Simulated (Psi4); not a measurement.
# GeH3F (fluorogermane) at M06-L/aug-cc-pVDZ

What is the vertical singlet–triplet gap of GeH3F (fluorogermane) at M06-L/aug-cc-pVDZ? 

The calculation is run with Psi4 1.11.

5 further runs of the same task are left out: 4 that didn't finish, 1 set aside as unsound or not needed.

## 1. The structure to begin with

The species is GeH3F (5 atoms), meant as a singlet with charge 0. As SMILES, `[F][GeH3]`. The shape is that of a PBE0-D4/def2-TZVP optimisation.

Bond lengths: F1–Ge2 1.742 Å, Ge2–H3 1.533 Å, Ge2–H4 1.533 Å, Ge2–H5 1.533 Å. Angles: F1–Ge2–H3 106.2°, F1–Ge2–H4 106.2°, F1–Ge2–H5 106.3°, H3–Ge2–H4 112.5°, H3–Ge2–H5 112.5°, H4–Ge2–H5 112.5°.

## 2. A single-point energy at M06-L/aug-cc-pVDZ

Input file input.inp:

```
memory 1600 mb

molecule molecule1 {
  0 1
  F     -1.046500     0.474300     1.162200
  Ge     0.068200    -0.041600    -0.072800
  H      1.331000    -0.512000     0.658600
  H     -0.627800    -1.178000    -0.831200
  H      0.325100     1.183600    -0.958100
  symmetry c1
}

set globals {
  puream true
  e_convergence 1e-09
  d_convergence 1e-08
  scf_type pk
  dft_radial_points 99
  dft_spherical_points 590
}

e_tot, wfn = energy('m06-l/aug-cc-pVDZ', return_wfn=True)
oeprop(wfn, 'MAYER_INDICES', 'WIBERG_LOWDIN_INDICES', 'DIPOLE', title='M06-L')
```

Started as:

```console
psi4 -n 1 input.inp input.out
```

input.out:

```text
[...]
  Running in c1 symmetry.
[...]
  Nuclear repulsion =  126.699029936138061
[...]
  Multiplicity = 1
[...]
  Nalpha       = 22
  Nbeta        = 22
[...]
    Number of basis functions: 86
[...]
   @RKS iter   1: -2177.87137812525953   -2.78726e+00   1.44791e-02 ADIIS/DIIS
[...]
   @RKS iter  11: -2178.58223621226671   -4.54747e-13   1.43396e-09 DIIS
[...]
    Orbital Energies [Eh]
    ---------------------
    Doubly Occupied:
       1A   -398.156026     2A    -49.751841     3A    -44.172800
       4A    -44.171753     5A    -44.171752     6A    -24.478112
       7A     -6.269688     8A     -4.393935     9A     -4.388903
      10A     -4.388902    11A     -1.196952    12A     -1.175997
      13A     -1.175997    14A     -1.172630    15A     -1.172629
      16A     -1.108040    17A     -0.534448    18A     -0.386953
      19A     -0.371825    20A     -0.371815    21A     -0.310001
      22A     -0.309979
[...]
  @RKS Final Energy: -2178.58223621226671
   => Energetics <=
    Nuclear Repulsion Energy =            126.6990299361380607
    One-Electron Energy =               -3287.6233035727041170
    Two-Electron Energy =                1072.9270671007666351
    DFT Exchange-Correlation Energy =     -90.5850296764675562
    Empirical Dispersion Energy =           0.0000000000000000
    VV10 Nonlocal Energy =                  0.0000000000000000
    Total Energy =                      -2178.5822362122667073
[...]
 Multipole Moments:
 ------------------------------------------------------------------------------------
     Multipole            Electronic (a.u.)      Nuclear  (a.u.)        Total (a.u.)
 ------------------------------------------------------------------------------------
 L = 1.  Multiply by 2.5417464519 to convert [e a0] to [Debye]
 Dipole X            :          0.3157029            0.2320869            0.5477898
 Dipole Y            :         -0.1455174           -0.1077987           -0.2533161
 Dipole Z            :         -0.3501570           -0.2568343           -0.6069913
 Magnitude           :                                                    0.8559680
[...]
```

It took 20 s on 1 thread of Intel Xeon 6975P-C (Granite Rapids), shared host; peak memory 1.1 GiB.

## 3. The triplet: energy and forces at UM06-L/aug-cc-pVDZ

Input file input.in:

```
memory 1.6 GB

molecule {
  0 3
  F
  Ge 1 1.741819
  H 2 1.53326 1 106.24363
  H 2 1.533294 3 112.48351 1 -115.84289
  H 2 1.533254 3 112.49439 4 -128.29267
  symmetry c1
  no_reorient
  no_com
}

set {
  basis aug-cc-pVDZ
  reference uks
  puream true
  e_convergence 1e-09
  d_convergence 1e-08
  scf_type pk
  dft_radial_points 99
  dft_spherical_points 590
  maxiter 200
}

result, w = gradient("m06-l", return_wfn=True)
oeprop(w, "LOWDIN_CHARGES", "QUADRUPOLE", "MAYER_INDICES")
print_variables()
```

Started as:

```console
psi4 input.in input.out -n 1
```

input.out, shortened:

```text
[...]
  Running in c1 symmetry.
[...]
  Nuclear repulsion =  126.699041272577276
[...]
  Multiplicity = 3
[...]
  Nalpha       = 23
  Nbeta        = 21
[...]
    Number of basis functions: 86
[...]
   @UKS iter   1: -2177.45941955662056   -2.37530e+00   1.51424e-02 DIIS/ADIIS
[...]
   @UKS iter  28: -2178.30941113316567   -1.81899e-12   5.67501e-09 DIIS
[...]
   @S^2 Observed:                2.004968137E+00
[...]
  @UKS Final Energy: -2178.30941113316567
   => Energetics <=
    Nuclear Repulsion Energy =            126.6990412725772757
    One-Electron Energy =               -3286.1653203226151163
    Two-Electron Energy =                1071.5982869918564120
    DFT Exchange-Correlation Energy =     -90.4414190749841254
    Empirical Dispersion Energy =           0.0000000000000000
    VV10 Nonlocal Energy =                  0.0000000000000000
    Total Energy =                      -2178.3094111331656677
[...]
  -Total Gradient:
     Atom            X                  Y                   Z
    ------   -----------------  -----------------  -----------------
       1        0.001070867636    -0.000613986211     0.086044271950
       2       -0.033736106173     0.019402705040    -0.071411476063
       3        0.012524994103     0.005130710123    -0.001619225648
       4        0.001857968396    -0.013358440870    -0.001616835318
       5        0.018308959905    -0.010541741467    -0.011155383503
[...]
 Multipole Moments:
 ------------------------------------------------------------------------------------
     Multipole            Electronic (a.u.)      Nuclear  (a.u.)        Total (a.u.)
 ------------------------------------------------------------------------------------
 L = 1.  Multiply by 2.5417464519 to convert [e a0] to [Debye]
 Dipole X            :         -0.1853091            0.0003718           -0.1849373
 Dipole Y            :          0.1067371           -0.0003010            0.1064361
 Dipole Z            :         -0.4482670            0.3625582           -0.0857088
 Magnitude           :                                                    0.2299488
 L = 2.  Multiply by 1.3450342976 to convert [e a0^2] to [Debye ang]
 Quadrupole XX       :        -28.6686477           11.6082348          -17.0604129
 Quadrupole XY       :         -0.8038384           -0.0006759           -0.8045143
[...]
```

It took 68 s on 1 thread of Intel Xeon 6975P-C (Granite Rapids), shared host; peak memory 1.1 GiB.

## 4. What came out

Level: M06-L/aug-cc-pVDZ.

| quantity | value |
| --- | --- |
| singlet: total energy | -2178.58224 Eh |
| singlet: dipole moment | 2.18 D |
| singlet: HOMO energy | -8.43 eV |
| singlet: LUMO energy | -0.60 eV |
| singlet: HOMO–LUMO gap | 7.84 eV |
| triplet: total energy | -2178.30941 Eh |
| triplet: dipole moment | 0.58 D |
| triplet: HOMO energy (highest over α and β) | -1.95 eV |
| triplet: ⟨S²⟩ | 2.005 |
| triplet: largest force on an atom | 4.425 eV/Å |
| vertical energy of the triplet above the singlet | 7.424 eV |

At this shape the triplet lies 7.42 eV (171 kcal/mol) above the singlet.
